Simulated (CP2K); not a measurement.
# CH7AlBNO2 (SMILES OC(O)N[BH][AlH2]): GFN1-xTB

Aim: the energy difference between two shapes of CH7AlBNO2 at GFN1-xTB, from 2 runs. 

The results are computed with CP2K 2026.2.

1 further run of the same task is left out (set aside as unsound or not needed).

## (1) The molecule

CH7AlBNO2: 13 atoms, total charge 0, spin state singlet. SMILES: `OC(O)N[BH][AlH2]`. Geometry: a rough force-field guess. This is one conformer, not always the lowest.

Bond lengths: O1–C2 1.467 Å, C2–O3 1.403 Å, C2–N4 1.521 Å, N4–B5 1.565 Å, B5–Al6 2.086 Å, O1–H7 1.000 Å, C2–H8 1.090 Å, O3–H9 1.057 Å, N4–H10 0.992 Å, B5–H11 1.199 Å, Al6–H12 1.613 Å, Al6–H13 1.635 Å. Some angles: O1–C2–O3 109.1°, O1–C2–N4 107.1°, O3–C2–N4 111.5°, C2–N4–B5 106.7°, N4–B5–Al6 117.7°, O1–C2–H8 109.8°, O3–C2–H8 108.8°, N4–C2–H8 110.5°, C2–O1–H7 102.9°, C2–O3–H9 106.4°.

## (2) Energy and gradient at GFN1-xTB

molecule.xyz

```xyz
13

O      0.740200    -2.595800    -0.324800
C     -0.217500    -1.520900    -0.044200
O     -0.784900    -1.730400     1.222200
N      0.553500    -0.210600    -0.099300
B     -0.502300     0.937300     0.035700
Al     0.199200     2.902000     0.067900
H      0.878800    -2.519100    -1.312000
H     -1.011500    -1.528900    -0.790200
H      0.013800    -1.711200     1.915000
H      0.912200    -0.119700    -1.020200
H     -1.674300     0.757600     0.214800
H      1.781700     3.175200    -0.080600
H     -0.868400     4.129600     0.230600
```

calc.py

```python
import numpy as np
from ase.io import read
from ase.calculators.cp2k import CP2K

atoms = read("molecule.xyz")
atoms.set_cell([19.5, 22.7, 19.2])
atoms.center()
inp = """
&FORCE_EVAL
   METHOD QS
   &DFT
      CHARGE 0
      MULTIPLICITY 1
      &QS
         METHOD XTB
         EPS_DEFAULT 1.0E-10
         &XTB
            GFN_TYPE 1
            CHECK_ATOMIC_CHARGES F
         &END XTB
      &END QS
      ! cluster boundary conditions
      &POISSON
         PERIODIC NONE
         POISSON_SOLVER ANALYTIC
      &END POISSON
      ! SCF settings
      &SCF
         SCF_GUESS ATOMIC
         EPS_SCF 1.0E-06
         MAX_SCF 30
         &OT ON
            MINIMIZER CG
            PRECONDITIONER FULL_ALL
         &END OT
         &OUTER_SCF
            EPS_SCF 1.0E-06
            MAX_SCF 5
         &END OUTER_SCF
      &END SCF
      &PRINT
         &MOMENTS
            PERIODIC F
            REFERENCE COM
            MAX_MOMENT 1
         &END MOMENTS
         &MO_CUBES
            NLUMO 3
            NHOMO -1
            WRITE_CUBE F
         &END MO_CUBES
         &HIRSHFELD OFF
         &END HIRSHFELD
      &END PRINT
   &END DFT
   ! structure
   &SUBSYS
   &END SUBSYS
&END FORCE_EVAL
"""
cp2k = CP2K(command="cp2k.psmp -s", label="molecule", inp=inp, basis_set=None, basis_set_file=None, potential_file=None, pseudo_potential=None, xc=None, cutoff=None, max_scf=None, charge=None, uks=False,
            force_eval_method=None, print_level="LOW", poisson_solver=None, stress_tensor=False)
atoms.calc = cp2k
e = atoms.get_potential_energy()
f = atoms.get_forces()
print(f"energy = {e:.6f} eV")
print("forces (eV/angstrom):")
for s, v in zip(atoms.get_chemical_symbols(), f):
    print(f"{s:2s} {v[0]:10.5f} {v[1]:10.5f} {v[2]:10.5f}")
```

The run is started by

```sh
$ OMP_NUM_THREADS=1 python calc.py
```

Log:

```text
energy = -574.662539 eV
forces (eV/angstrom):
O    -1.10197    1.59417   -1.42519
C     1.78265   -0.88495    1.29634
O     2.91465    0.56001    0.66946
N    -4.11894    0.31990    0.85410
B     1.94960   -0.04560   -0.15905
Al   -0.01811   -0.15076   -0.08609
H     0.08225   -0.40932    1.45674
H    -0.27646   -0.07215   -0.16757
H    -2.27023   -0.13415   -1.99949
H     0.95182   -0.03565   -0.69175
H    -0.11734   -0.80116    0.23034
H    -0.29219    0.29057    0.06354
H     0.51426   -0.23092   -0.04139
```

molecule.out (excerpt; [...] marks lines left out):

```text
CP2K| version string:                                       CP2K version 2026.2
[...]
 GLOBAL| Method name                                                        CP2K
[...]
 GLOBAL| Run type                                                   ENERGY_FORCE
[...]
 *** WARNING in qs_kind_types.F:2330 :: Information provided in the input ***
 *** file regarding BASIS for KIND <O> will be ignored!                   ***
 *** WARNING in qs_kind_types.F:2330 :: Information provided in the input ***
 *** file regarding BASIS for KIND <C> will be ignored!                   ***
 *** WARNING in qs_kind_types.F:2330 :: Information provided in the input ***
 *** file regarding BASIS for KIND <N> will be ignored!                   ***
 *** WARNING in qs_kind_types.F:2330 :: Information provided in the input ***
 *** file regarding BASIS for KIND <B> will be ignored!                   ***
 *** WARNING in qs_kind_types.F:2330 :: Information provided in the input ***
 *** file regarding BASIS for KIND <Al> will be ignored!                  ***
 *** WARNING in qs_kind_types.F:2330 :: Information provided in the input ***
 *** file regarding BASIS for KIND <H> will be ignored!                   ***
[...]
                             - Atoms:                                         13
[...]
                             - Spherical basis functions:                     43
[...]
 Number of electrons:                                                         34
[...]
     1 OT CG       0.15E+00    0.0     0.11570757       -20.8098172780 -2.08E+01
[...]
    13 OT CG       0.14E+00    0.0     0.00000051       -21.1184606389 -1.33E-10
  *** SCF run converged in    13 steps ***
[...]
 TB_DIPOLE| Moment [Debye]          0.03395933       0.00253888      -2.18497604
 TB_DIPOLE| Derivative [a.u.]       0.00000000       0.00000000       0.00000000
[...]
 ENERGY| Total FORCE_EVAL ( QS ) energy [hartree]            -21.118460638910076
[...]
```

Run time: 2.2 s. Hardware: 1 thread of Intel Xeon Platinum 8259CL at 2.50GHz (Skylake/Cascade Lake), shared host; peak memory 0.2 GiB.

## (3) The distorted shape at the same level

molecule.xyz

```xyz
13

O      0.743207    -2.628871    -0.307885
C     -0.253905    -1.545956    -0.055410
O     -0.813609    -1.624358     1.171017
N      0.531038    -0.271061    -0.017326
B     -0.372545     0.892026     0.013521
Al     0.266615     2.882620     0.042067
H      0.995025    -2.464722    -1.336404
H     -1.118307    -1.497098    -0.827622
H     -0.036363    -1.771286     1.955567
H      0.862796    -0.015661    -0.998595
H     -1.578121     0.719643     0.205175
H      1.735420     3.127896     0.034211
H     -0.856394     4.089267     0.324970
```

calc.py

```python
import numpy as np
from ase.io import read
from ase.calculators.cp2k import CP2K

atoms = read("molecule.xyz")
atoms.set_cell([19.3, 22.7, 19.3])
atoms.center()
cp2k_input = """
&FORCE_EVAL
  METHOD QUICKSTEP
  &DFT
    &QS
      METHOD XTB
      EPS_DEFAULT 1.0E-10
      &XTB
        GFN_TYPE 1
        CHECK_ATOMIC_CHARGES F
      &END XTB
    &END QS
    &POISSON
      PERIODIC NONE
      POISSON_SOLVER ANALYTIC
    &END POISSON
    &SCF
      SCF_GUESS ATOMIC
      EPS_SCF 1.0E-06
      MAX_SCF 30
      &OT
        MINIMIZER CG
        PRECONDITIONER FULL_ALL
      &END OT
      &OUTER_SCF
        EPS_SCF 1.0E-06
        MAX_SCF 5
      &END OUTER_SCF
    &END SCF
    &PRINT
      &MOMENTS
        PERIODIC F
        REFERENCE COM
        MAX_MOMENT 1
      &END MOMENTS
      &MO_CUBES
        NLUMO 3
        NHOMO -1
        WRITE_CUBE F
      &END MO_CUBES
      &HIRSHFELD OFF
      &END HIRSHFELD
    &END PRINT
  &END DFT
  &SUBSYS
  &END SUBSYS
&END FORCE_EVAL
"""
calculator = CP2K(command="cp2k.psmp -s", label="calc", inp=cp2k_input, basis_set=None, basis_set_file=None, potential_file=None, pseudo_potential=None, xc=None, cutoff=None, max_scf=None, charge=None, uks=False,
            force_eval_method=None, print_level="LOW", poisson_solver=None, stress_tensor=False)
atoms.calc = calculator
e = atoms.get_potential_energy()
f = atoms.get_forces()
print(f"energy = {e:.6f} eV")
print("forces (eV/angstrom):")
for s, v in zip(atoms.get_chemical_symbols(), f):
    print(f"{s:2s} {v[0]:10.5f} {v[1]:10.5f} {v[2]:10.5f}")
```

The run is started by

```sh
$ OMP_NUM_THREADS=1 python calc.py
```

Log:

```text
energy = -573.973308 eV
forces (eV/angstrom):
O    -1.30204    2.22016   -3.32237
C     1.53907   -0.24091   -0.13676
O     2.09977   -1.57505    3.31393
N    -1.08381    0.98469   -3.11681
B    -0.38172    0.92166    0.63851
Al   -1.35858   -0.38389    0.22108
H    -0.58451   -0.75711    3.40167
H     1.35941   -0.40847    0.80013
H    -2.70554    0.57959   -3.13201
H     0.54197   -1.07867    1.43899
H     0.12100   -0.45366    0.10184
H     1.05301    0.67020   -0.02094
H     0.70197   -0.47853   -0.18725
```

calc.out (excerpt; [...] marks lines left out):

```text
CP2K| version string:                                       CP2K version 2026.2
[...]
 GLOBAL| Method name                                                        CP2K
[...]
 GLOBAL| Run type                                                   ENERGY_FORCE
[...]
 *** WARNING in qs_kind_types.F:2330 :: Information provided in the input ***
 *** file regarding BASIS for KIND <O> will be ignored!                   ***
 *** WARNING in qs_kind_types.F:2330 :: Information provided in the input ***
 *** file regarding BASIS for KIND <C> will be ignored!                   ***
 *** WARNING in qs_kind_types.F:2330 :: Information provided in the input ***
 *** file regarding BASIS for KIND <N> will be ignored!                   ***
 *** WARNING in qs_kind_types.F:2330 :: Information provided in the input ***
 *** file regarding BASIS for KIND <B> will be ignored!                   ***
 *** WARNING in qs_kind_types.F:2330 :: Information provided in the input ***
 *** file regarding BASIS for KIND <Al> will be ignored!                  ***
 *** WARNING in qs_kind_types.F:2330 :: Information provided in the input ***
 *** file regarding BASIS for KIND <H> will be ignored!                   ***
[...]
                             - Atoms:                                         13
[...]
                             - Spherical basis functions:                     43
[...]
 Number of electrons:                                                         34
[...]
     1 OT CG       0.15E+00    0.0     0.11532998       -20.7815055938 -2.08E+01
[...]
    13 OT CG       0.14E+00    0.0     0.00000064       -21.0931318847 -1.35E-10
  *** SCF run converged in    13 steps ***
[...]
 TB_DIPOLE| Moment [Debye]          0.51515095      -0.07489769      -2.27377386
 TB_DIPOLE| Derivative [a.u.]       0.00000000       0.00000000       0.00000000
[...]
 ENERGY| Total FORCE_EVAL ( QS ) energy [hartree]            -21.093131884699559
[...]
```

It took 2.2 s on 1 thread of Intel Xeon Platinum 8259CL at 2.50GHz (Skylake/Cascade Lake), shared host; peak memory 0.2 GiB.

## (4) What came out

Level: GFN1-xTB.

| quantity | value |
| --- | --- |
| first shape: total energy | -21.11846 Eh |
| first shape: dipole moment (from atomic charges alone) | 2.19 D |
| first shape: HOMO energy | -10.80 eV |
| first shape: dispersion energy | -10.48 kJ/mol |
| distorted shape: total energy | -21.09313 Eh |
| distorted shape: dipole moment (from atomic charges alone) | 2.33 D |
| distorted shape: HOMO energy | -10.62 eV |
| distorted shape: dispersion energy | -10.55 kJ/mol |
| energy change with the atoms displaced | 0.689 eV |

With the atoms displaced the energy rises by 0.69 eV (66.5 kJ/mol). The first shape isn't relaxed at this level, so the change isn't measured from a minimum. The dipole (first shape) comes from point charges on the atoms alone, without atomic dipoles, so it is partial. The dipole (distorted shape) comes from point charges on the atoms alone, without atomic dipoles, so it is partial.
